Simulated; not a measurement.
**Th3N4 (R-3m): an atom of N hops into a vacancy**

One N atom is taken out of a 1×1×2 supercell of Th3N4 (R-3m). How high is the barrier for its neighbour N11, 2.92 Å away, to move into the hole?

Program: an electronic-structure code. Level of theory: DFT PBE, scalar-relativistic, plane waves, PAW. These are calculated values, not measurements.

### 1 The system as given

The cell holds 13 atoms (N7Th6): a = 9.430 Å, b = 9.430 Å, c = 18.860 Å, α = 23.74°, β = 23.74°, γ = 23.74°.

The empty site lies at (0.00, 0.00, 31.12) Å, and N11 starts at (0.00, -2.24, 33.00) Å.

As a file:

```xyz
13
Lattice="1.9394 1.1197 9.1600 -1.9394 1.1197 9.1600 0.0000 -4.4788 18.3200" Properties=species:S:1:pos:R:3 pbc="T T T"
Th    0.0000    0.0000    0.0000
Th    0.0000    0.0000    6.0967
Th    0.0000    0.0000   21.3833
N     0.0000    0.0000    3.6435
N     0.0000    0.0000   23.8366
N     0.0000    0.0000   10.3582
N     0.0000    0.0000   17.1218
Th    0.0000   -2.2394    9.1600
Th    0.0000   -2.2394   15.2567
Th    0.0000   -2.2394   30.5434
N     0.0000   -2.2394   32.9966
N     0.0000   -2.2394   19.5182
N     0.0000   -2.2394   26.2819
```

The cell is a 1×1×2 repeat of the one that an earlier session relaxed at this level (17.050 Å³/atom, -0.01 GPa).

### 2 The perfect supercell

input.yaml

```yaml
crystal:
  lattice:
    - [1.9393821161, 1.1197027868, 9.1600148056]
    - [-1.9393821161, 1.1197027868, 9.1600148056]
    - [0.0, -4.4788111471, 18.3200296112]
  atoms:
    - { symbol: Th, position: [0.0, 0.0, 0.0] }
    - { symbol: Th, position: [0.2218593366, 0.2218593366, 0.1109296683] }
    - { symbol: Th, position: [0.7781406634, 0.7781406634, 0.3890703317] }
    - { symbol: "N", position: [0.1325856201, 0.1325856201, 0.06629281] }
    - { symbol: "N", position: [0.8674143799, 0.8674143799, 0.43370719] }
    - { symbol: "N", position: [0.3769356785, 0.3769356785, 0.1884678392] }
    - { symbol: "N", position: [0.6230643215, 0.6230643215, 0.3115321608] }
    - { symbol: Th, position: [0.0, 0.0, 0.5] }
    - { symbol: Th, position: [0.2218593366, 0.2218593366, 0.6109296683] }
    - { symbol: Th, position: [0.7781406634, 0.7781406634, 0.8890703317] }
    - { symbol: "N", position: [0.1325856201, 0.1325856201, 0.56629281] }
    - { symbol: "N", position: [0.8674143799, 0.8674143799, 0.93370719] }
    - { symbol: "N", position: [0.3769356785, 0.3769356785, 0.6884678392] }
    - { symbol: "N", position: [0.6230643215, 0.6230643215, 0.8115321608] }
basis:
  ecutwfc: 420
  ecutrho_ratio: 4
kpoints:
  mp_grid: { grid: [4, 4, 2] }
hamiltonian:
  xc: pbe
scf:
  occupations: { method: gaussian, width: 0.05 }
output:
  forces: true
  stress: true
  eigenvalues: true
```

Run with:

```
dft run input.yaml --threads 8 --pin off --max-ram 12288MiB --backend cpu --events-out ev --progress --plain --runs-dir out
```

Log (excerpt; [...] marks lines left out):

```text
Warning: RAYON_NUM_THREADS=8 ignored (pool sized by the plan → 8); use --threads N
[...]
Pseudopotentials: kind: paw
Pseudopotential: Th, paw, valence charge 12, recommended cutoff 420 eV (normal), Th.paw
Pseudopotential: N, paw, valence charge 5, recommended cutoff 420 eV (normal), N.paw
Functional definition: PBE
[...]
Crystal: 14 atoms, lattice volume = 238.695 Å³
Basis set: ecut = 420 eV, 4671 PW (Γ), FFT grids on a1−a2, a2, −a1−a2+a3, exchange–correlation on 54×128×90 points (8 copies of the dense FFT grid, shifted against one another)
Bands: 70, of which v1, the nominal top of the filled ones, is band 56 counted from 1 (55 counted from 0)
Symmetry: 8 space group operations
[...]
E sigma→0 (E₀):  -82496.218907 eV
Fermi energy:    14.316540 eV
[...]
--- Forces (eV/Å), atoms counted from 1 ---
  atom   1  Th    -0.00000000     0.00000000    -0.00000000
  atom   2  Th     0.00000000    -0.00000049     0.00696267
  atom   3  Th    -0.00000000     0.00000049    -0.00696267
  atom   4  N     -0.00000000    -0.00000066     0.00658468
  atom   5  N      0.00000000     0.00000066    -0.00658468
  atom   6  N      0.00000000     0.00000004     0.00069164
  atom   7  N     -0.00000000    -0.00000004    -0.00069164
  atom   8  Th    -0.00000000     0.00000000    -0.00000000
[...]
--- Stress (GPa, compression-positive) ---
        0.044020      -0.000000      -0.000000
       -0.000000       0.044017      -0.000001
       -0.000000      -0.000001      -0.045025
  P = ⅓ Tr σ = 0.0143 GPa (0.143 kbar)
--- Band table (eV; the first three rows and the last of 14) ---
[...]
```

Wall time 2.4 s (8 threads of Arm Neoverse V2, shared host); peak memory 1.2 GiB.

Result: volume 17.050 Å³/atom, pressure 0.01 GPa, gap on the mesh 1.72 eV.

### 3 Relaxing the first end

input.yaml, as its differences from that of step 2:

```diff
@@ -16,3 +16,2 @@
     - { symbol: Th, position: [0.7781406634, 0.7781406634, 0.8890703317] }
-    - { symbol: "N", position: [0.1325856201, 0.1325856201, 0.56629281] }
     - { symbol: "N", position: [0.8674143799, 0.8674143799, 0.93370719] }
@@ -33 +32,4 @@
   eigenvalues: true
+relax:
+  f_tol: 0.03
+  max_steps: 30
```

Run with:

```
dft run input.yaml --threads 8 --pin off --max-ram 12288MiB --backend cpu --events-out ev --progress --plain --runs-dir out
```

Log (excerpt; [...] marks lines left out):

```text
Warning: output.stress: scf.convergence.dr2_threshold = 1e-7 eV (the SCF's general default) is looser than the 1.3e-9 eV advised for a printed stress (1e-10 eV for each atom of the cell: 13). What an SCF threshold leaves in a stress goes as its square root, and in the free energy as the [...]
Warning: RAYON_NUM_THREADS=8 ignored (pool sized by the plan → 8); use --threads N
[...]
Pseudopotentials: kind: paw
Pseudopotential: Th, paw, valence charge 12, recommended cutoff 420 eV (normal), Th.paw
Pseudopotential: N, paw, valence charge 5, recommended cutoff 420 eV (normal), N.paw
[...]
relax step   3: F+E_penalty+E_count = -82109.02244544 eV  Δ(F+E_penalty+E_count) = -2.226e-2 eV  max|allowed force component| = 7.755e-1 eV/Å  Δτ_max = 0.1589 Å  (7 SCF iters, dr2 threshold 2.78e-5 eV, accepted)
[...]
relax step   4: F+E_penalty+E_count = -82109.15584097 eV  Δ(F+E_penalty+E_count) = -1.334e-1 eV  max|allowed force component| = 1.930e-1 eV/Å  Δτ_max = 0.1118 Å  (7 SCF iters, dr2 threshold 9.42e-5 eV, accepted)
[...]
SCF iter   4: F=—  HF=-82109.160520 eV  |F-HF|=—  |Δ(HF+E_count)|=   6.07e-4  Δρ=2.47e-4  dr2=2.20e-4  ethr=3.58e-6  ⟨swp⟩=2.0  Hψ=1169  notcnv=0  defer=101
```

### 4 The log goes on: one N removed, atoms relaxed

The log, continued:

```text
SCF iter   5: F=—  HF=-82109.160306 eV  |F-HF|=—  |Δ(HF+E_count)|=   2.14e-4  Δρ=1.31e-4  dr2=5.00e-5  ethr=2.06e-7  ⟨swp⟩=2.0  Hψ=1172  notcnv=0  defer=101
SCF iter   6: F=—  HF=-82109.160299 eV  |F-HF|=—  |Δ(HF+E_count)|=   6.83e-6  Δρ=4.02e-5  dr2=9.26e-6  ethr=4.68e-8  ⟨swp⟩=2.0  Hψ=1276  notcnv=0  defer=101
SCF iter   7: F=-82109.160297 eV  HF=-82109.160298 eV  |F-HF|=1.44e-6  |Δ(HF+E_count)|=   6.30e-7  Δρ=1.47e-5  dr2=2.04e-6  ethr=2.18e-9  ⟨swp⟩=16.4  Hψ=5008  notcnv=0
SCF 5 converged in 7 iterations: F = -82109.160297 eV  dr2 = 2.04e-6
relax step   5: F+E_penalty+E_count = -82109.16029666 eV  Δ(F+E_penalty+E_count) = -4.456e-3 eV  max|allowed force component| = 2.076e-1 eV/Å  Δτ_max = 0.0580 Å  (7 SCF iters, dr2 threshold 2.33e-6 eV, accepted)
SCF iter   1: F=—  HF=-82109.170605 eV  |F-HF|=—  |Δ(HF+E_count)|=         —  Δρ=1.56e-3  dr2=8.71e-3  ethr=7.16e-5  ⟨swp⟩=4.0  Hψ=1949  notcnv=0  defer=98
preconditioner: auto → Kerker (q_TF=auto, 2.387 Å⁻¹)  [metal: Δε(μ)=0.013 eV  Ē_g=11.443 eV  σ=0.050 eV  W_gap=0.15  n_scr=56 (ndim 8)  ℏωp=23.4 eV  f_vac=0.000  D(μ)=8.17/eV (n_scr^D=66)]
SCF iter   2: F=—  HF=-82109.169682 eV  |F-HF|=—  |Δ(HF+E_count)|=   9.23e-4  Δρ=8.41e-4  dr2=2.54e-3  ethr=8.14e-6  ⟨swp⟩=2.4  Hψ=1449  notcnv=0  defer=98
SCF iter   3: F=—  HF=-82109.169094 eV  |F-HF|=—  |Δ(HF+E_count)|=   5.87e-4  Δρ=4.21e-4  dr2=7.68e-4  ethr=2.37e-6  ⟨swp⟩=2.0  Hψ=1147  notcnv=0  defer=98
SCF iter   4: F=—  HF=-82109.168973 eV  |F-HF|=—  |Δ(HF+E_count)|=   1.22e-4  Δρ=1.08e-4  dr2=3.55e-5  ethr=7.18e-7  ⟨swp⟩=2.0  Hψ=1160  notcnv=0  defer=98
SCF iter   5: F=—  HF=-82109.168972 eV  |F-HF|=—  |Δ(HF+E_count)|=   7.41e-7  Δρ=5.09e-5  dr2=8.02e-6  ethr=3.32e-8  ⟨swp⟩=2.2  Hψ=1294  notcnv=0  defer=98
SCF iter   6: F=-82109.168970 eV  HF=-82109.168971 eV  |F-HF|=1.07e-6  |Δ(HF+E_count)|=   8.53e-7  Δρ=1.73e-5  dr2=1.56e-6  ethr=2.52e-9  ⟨swp⟩=15.0  Hψ=4784  notcnv=0
SCF 6 converged in 6 iterations: F = -82109.168970 eV  dr2 = 1.56e-6
relax step   6: F+E_penalty+E_count = -82109.16896990 eV  Δ(F+E_penalty+E_count) = -8.673e-3 eV  max|allowed force component| = 2.608e-2 eV/Å  Δτ_max = 0.0239 Å  (6 SCF iters, dr2 threshold 2.69e-6 eV, accepted)
iter 1 solved again at ethr=1.45e-9 eV; its pass at ethr=3.10e-3 eV (dr2=1.55e-6 eV) is discarded
SCF iter   1: F=—  HF=-82109.169046 eV  |F-HF|=—  |Δ(HF+E_count)|=         —  Δρ=1.73e-5  dr2=1.55e-6  ethr=1.45e-9  ⟨swp⟩=1.0  Hψ=2296  notcnv=0
preconditioner: auto → Kerker (q_TF=auto, 2.387 Å⁻¹)  [metal: Δε(μ)=0.011 eV  Ē_g=11.444 eV  σ=0.050 eV  W_gap=0.12  n_scr=56 (ndim 8)  ℏωp=23.4 eV  f_vac=0.000  D(μ)=8.24/eV (n_scr^D=66)]
SCF iter   2: F=—  HF=-82109.168971 eV  |F-HF|=—  |Δ(HF+E_count)|=   7.52e-5  Δρ=9.21e-6  dr2=6.51e-7  ethr=1.45e-9  ⟨swp⟩=2.0  Hψ=1145  notcnv=0
SCF iter   3: F=—  HF=-82109.168971 eV  |F-HF|=—  |Δ(HF+E_count)|=   4.05e-9  Δρ=5.55e-6  dr2=2.96e-7  ethr=6.09e-10  ⟨swp⟩=1.1  Hψ=839  notcnv=0
SCF iter   4: F=-82109.168971 eV  HF=-82109.168971 eV  |F-HF|=8.54e-9  |Δ(HF+E_count)|=   2.76e-8  Δρ=1.93e-6  dr2=1.59e-8  ethr=9.35e-11  ⟨swp⟩=3.4  Hψ=3753  notcnv=0
SCF 7 converged in 4 iterations: F = -82109.168971 eV  dr2 = 1.59e-8
relax step   7: F+E_penalty+E_count = -82109.16897086 eV  Δ(F+E_penalty+E_count) = -9.608e-7 eV  max|allowed force component| = 2.590e-2 eV/Å  Δτ_max = 0.0000 Å  (4 SCF iters, accepted)
SCF converged after 4 iterations
Free energy (F): -82109.168971 eV
Harris-Foulkes:  -82109.168971 eV  (|F-HF|=8.54e-9)
Internal energy: -82109.158677 eV  (E = F + TS)
E sigma→0 (E₀):  -82109.163824 eV
Entropy (-TS):   -0.010294 eV (-0.792 meV/atom)
Fermi energy:    14.671340 eV
--- Per-component energies (eV) ---
  E_band       = 145.253979
  E_kinetic    = 2259.345743
  E_local      = -3223.049927  (includes V_loc(G=0)·N_el)
  E_nonlocal   = 1271.976321
  E_hartree    = 923.907089
  E_xc         = -2756.031853
  E_vxc        = -1602.150627  (∫ρ·V_xc dr)
  E_paw        = -73179.233663  (= ΣΔE_a)
  E_vpaw       = -408.681729  (= ΣTr[D̂ρ^β])
  E_aug_tail   = 0.000639  (compensation charges beyond the density's cutoff)
  E_ewald      = -7406.073024
  E_smearing   = -0.010294  (= −TS)
  E_closure    = -0.000000  (closes the sum)
  Σ components = -82109.168971   (vs F -82109.168971, Δ=0.00e0)
--- Forces (eV/Å), atoms counted from 1 ---
  atom   1  Th     0.00000000     0.00170517     0.02589915
  atom   2  Th     0.00000000     0.00042510    -0.01687174
  atom   3  Th    -0.00000000    -0.01111957    -0.00854093
  atom   4  N     -0.00000000     0.00972039     0.02561629
  atom   5  N     -0.00000000    -0.00284419     0.00984854
  atom   6  N      0.00000000     0.00444577    -0.00414866
  atom   7  N      0.00000000    -0.00409280    -0.01179478
  atom   8  Th    -0.00000000    -0.00117900     0.01496341
  atom   9  Th     0.00000000     0.00598524    -0.00992193
  atom  10  Th    -0.00000000    -0.00293659    -0.00785604
  atom  11  N      0.00000000     0.00039500    -0.00736894
  atom  12  N      0.00000000     0.00870548    -0.00264342
  atom  13  N     -0.00000000    -0.00921260    -0.00720554
  max |Σ_I F_I| component: 2.46e-5 eV/Å
--- Stress (GPa, compression-positive) ---
       -5.875335      -0.000000       0.000000
       -0.000000      -5.715826       0.072159
        0.000000       0.072159      -1.649891
  P = ⅓ Tr σ = -4.4137 GPa (-44.137 kbar)
--- Band table (eV; the first three rows and the last of 14) ---
  k-point 0: bands = ["-24.7875", "-24.7098", "-24.6264", "-24.5100", "-24.4495", "-24.4049", "-4.4631", "-4.3201", "-4.0556", "-3.8536", "-3.7464", "-2.8694", "-2.8295", "-2.7237", "-2.6293", "-2.4009", "-2.3575", "-2.3507", "-2.2836", "-2.2766", "-2.2595", "-2.1102", "-2.0980", "-2.0501", "0.6016", "0.8168", "1.4868", "2.1776", "2.4468", "2.7126", "2.9870", "9.7254", "9.7786", "9.9703", "10.1979", "10.3302", "10.4853", "10.5814", "10.6276", "10.8911", "10.9405", "11.3469", "11.4812", "11.5777", "11.8793", "11.9609", "12.0521", "12.1084", "12.2053", "12.4549", "12.5848", "12.8698", "13.6987", "14.4158", "15.3821", "15.4746", "15.5393", "15.6439", "15.6522", "16.0895", "16.2521", "16.2671", "16.4719", "16.5710", "16.6823", "16.6854", "16.7370"]
  k-point 1: bands = ["-24.7568", "-24.7409", "-24.6203", "-24.5050", "-24.4489", "-24.4172", "-4.2906", "-4.0679", "-3.9611", "-3.6028", "-3.4167", "-3.2917", "-3.0994", "-2.7994", "-2.6433", "-2.5893", "-2.5627", "-2.5575", "-2.5025", "-2.3486", "-2.2219", "-2.2093", "-2.1515", "-2.1509", "1.3999", "1.6205", "1.7798", "1.9780", "2.0903", "2.5021", "2.6588", "9.7604", "9.9943", "10.2011", "10.4349", "10.6067", "10.6567", "10.7314", "10.8442", "10.9746", "10.9948", "11.0958", "11.1954", "11.4410", "11.5716", "11.7169", "11.8233", "12.1774", "12.2396", "12.3683", "12.3866", "12.5064", "13.7649", "14.6229", "14.8850", "15.0497", "15.3916", "15.6284", "16.0893", "16.0898", "16.1361", "16.3889", "16.4063", "16.5423", "16.6443", "16.7568", "16.7697"]
  k-point 2: bands = ["-24.7496", "-24.7093", "-24.6099", "-24.4843", "-24.4368", "-24.3973", "-4.4402", "-4.1670", "-4.0021", "-3.7997", "-3.5255", "-3.3317", "-3.2260", "-3.0862", "-2.9050", "-2.7562", "-2.6748", "-2.6199", "-2.5719", "-2.4682", "-2.4115", "-2.3441", "-2.1918", "-2.1716", "1.5417", "1.6945", "1.8681", "2.0444", "2.3357", "2.6785", "2.8246", "9.8736", "10.0481", "10.2786", "10.4663", "10.6331", "10.7839", "10.8350", "10.8878", "11.0060", "11.1529", "11.3850", "11.5384", "11.7018", "11.8300", "11.8532", "12.0144", "12.1589", "12.2525", "12.4178", "12.4893", "12.6788", "14.1268", "14.7678", "15.0142", "15.1334", "15.4582", "15.7345", "15.8809", "16.1332", "16.2158", "16.4157", "16.4914", "16.5458", "16.6563", "16.7305", "16.8343"]
  k-point 13: bands = ["-24.7556", "-24.7400", "-24.6230", "-24.5073", "-24.4480", "-24.4152", "-4.2960", "-4.0455", "-3.8474", "-3.6783", "-3.5041", "-3.3316", "-3.2042", "-2.7953", "-2.6422", "-2.5840", "-2.4478", "-2.3888", "-2.3739", "-2.3135", "-2.3027", "-2.2441", "-2.2354", "-2.2187", "1.1916", "1.6470", "1.9863", "2.0683", "2.1744", "2.3842", "2.5692", "9.7567", "10.1035", "10.1399", "10.3399", "10.4719", "10.5883", "10.5953", "10.7048", "10.9795", "11.2195", "11.2246", "11.4244", "11.4521", "11.6030", "11.6275", "11.9981", "12.0266", "12.1261", "12.2170", "12.3868", "12.6806", "13.8355", "14.5039", "14.8785", "15.1423", "15.5478", "15.9093", "15.9967", "16.0076", "16.1483", "16.2791", "16.4139", "16.5259", "16.5277", "16.7514", "16.8117"]
--- Relaxed structure (7 steps of the walk, 7 accepted, 0 SCFs on fresh bases) ---
  F+E_penalty+E_count = -82109.16897086 eV   max|allowed force component| = 2.590e-2 eV/Å
  atoms:
    - { symbol: Th, position: [-0.0036147899621316775, -0.0036147899621316757, 0.003776762445516381] }
    - { symbol: Th, position: [0.22394903027581148, 0.22394903027581148, 0.1081080591144768] }
    - { symbol: Th, position: [0.7835830559741034, 0.7835830559741034, 0.3820177549317617] }
    - { symbol: N, position: [0.13032278932937436, 0.13032278932937436, 0.06890546882934839] }
    - { symbol: N, position: [0.8437050965837748, 0.8437050965837748, 0.44757098304706266] }
    - { symbol: N, position: [0.3792448714788823, 0.3792448714788823, 0.1940529297901688] }
    - { symbol: N, position: [0.6285567714791336, 0.6285567714791336, 0.2993856408850996] }
    - { symbol: Th, position: [0.005445862318107786, 0.005445862318107786, 0.501526103767731] }
    - { symbol: Th, position: [0.23108231961036485, 0.23108231961036485, 0.6141740165776652] }
    - { symbol: Th, position: [0.7700973043127548, 0.7700973043127548, 0.8947533091118702] }
    - { symbol: N, position: [0.8801529195744864, 0.8801529195744864, 0.913310886590333] }
    - { symbol: N, position: [0.38585326364457784, 0.38585326364457784, 0.6864340500693221] }
    - { symbol: N, position: [0.60903588528076, 0.60903588528076, 0.8196912248396429] }
```

Wall time 22 s (8 threads of Arm Neoverse V2, shared host); peak memory 1 GiB.

Step by step:

```csv
step,energy from step 1 (eV/cell),largest force component (eV/Å)
1,0.0000,1.6861
2,-0.4268,0.6672
3,-0.4490,0.7755
4,-0.5824,0.1930
5,-0.5869,0.2076
6,-0.5955,0.0261
7,-0.5955,0.0259
```

Step 1 is the start. Step 7 solves the same geometry again.

The atom that moved most is Th9, by 0.23 Å.

### 5 Relaxing the second end

N11 now sits on the site that was empty.

input.yaml, as its differences from that of step 3:

```diff
@@ -16,3 +16,3 @@
     - { symbol: Th, position: [0.7781406634, 0.7781406634, 0.8890703317] }
-    - { symbol: "N", position: [0.8674143799, 0.8674143799, 0.93370719] }
+    - { symbol: "N", position: [1.1325856201, 1.1325856201, 0.56629281] }
     - { symbol: "N", position: [0.3769356785, 0.3769356785, 0.6884678392] }
```

Run with:

```
dft run input.yaml --threads 8 --pin off --max-ram 12288MiB --backend cpu --events-out ev --progress --plain --runs-dir out
```

Log (excerpt; [...] marks lines left out):

```text
Warning: output.stress: scf.convergence.dr2_threshold = 1e-7 eV (the SCF's general default) is looser than the 1.3e-9 eV advised for a printed stress (1e-10 eV for each atom of the cell: 13). What an SCF threshold leaves in a stress goes as its square root, and in the free energy as the [...]
Warning: RAYON_NUM_THREADS=8 ignored (pool sized by the plan → 8); use --threads N
[...]
Pseudopotentials: kind: paw
Pseudopotential: Th, paw, valence charge 12, recommended cutoff 420 eV (normal), Th.paw
Pseudopotential: N, paw, valence charge 5, recommended cutoff 420 eV (normal), N.paw
[...]
relax step   3: F+E_penalty+E_count = -82109.02245431 eV  Δ(F+E_penalty+E_count) = -2.227e-2 eV  max|allowed force component| = 7.754e-1 eV/Å  Δτ_max = 0.1589 Å  (7 SCF iters, dr2 threshold 2.78e-5 eV, accepted)
[...]
relax step   4: F+E_penalty+E_count = -82109.15585158 eV  Δ(F+E_penalty+E_count) = -1.334e-1 eV  max|allowed force component| = 1.930e-1 eV/Å  Δτ_max = 0.1118 Å  (7 SCF iters, dr2 threshold 9.42e-5 eV, accepted)
[...]
SCF iter   4: F=—  HF=-82109.160380 eV  |F-HF|=—  |Δ(HF+E_count)|=   6.06e-4  Δρ=2.47e-4  dr2=2.20e-4  ethr=3.57e-6  ⟨swp⟩=2.0  Hψ=1176  notcnv=0  defer=101
```

(Part 1 of 2 ends here.)
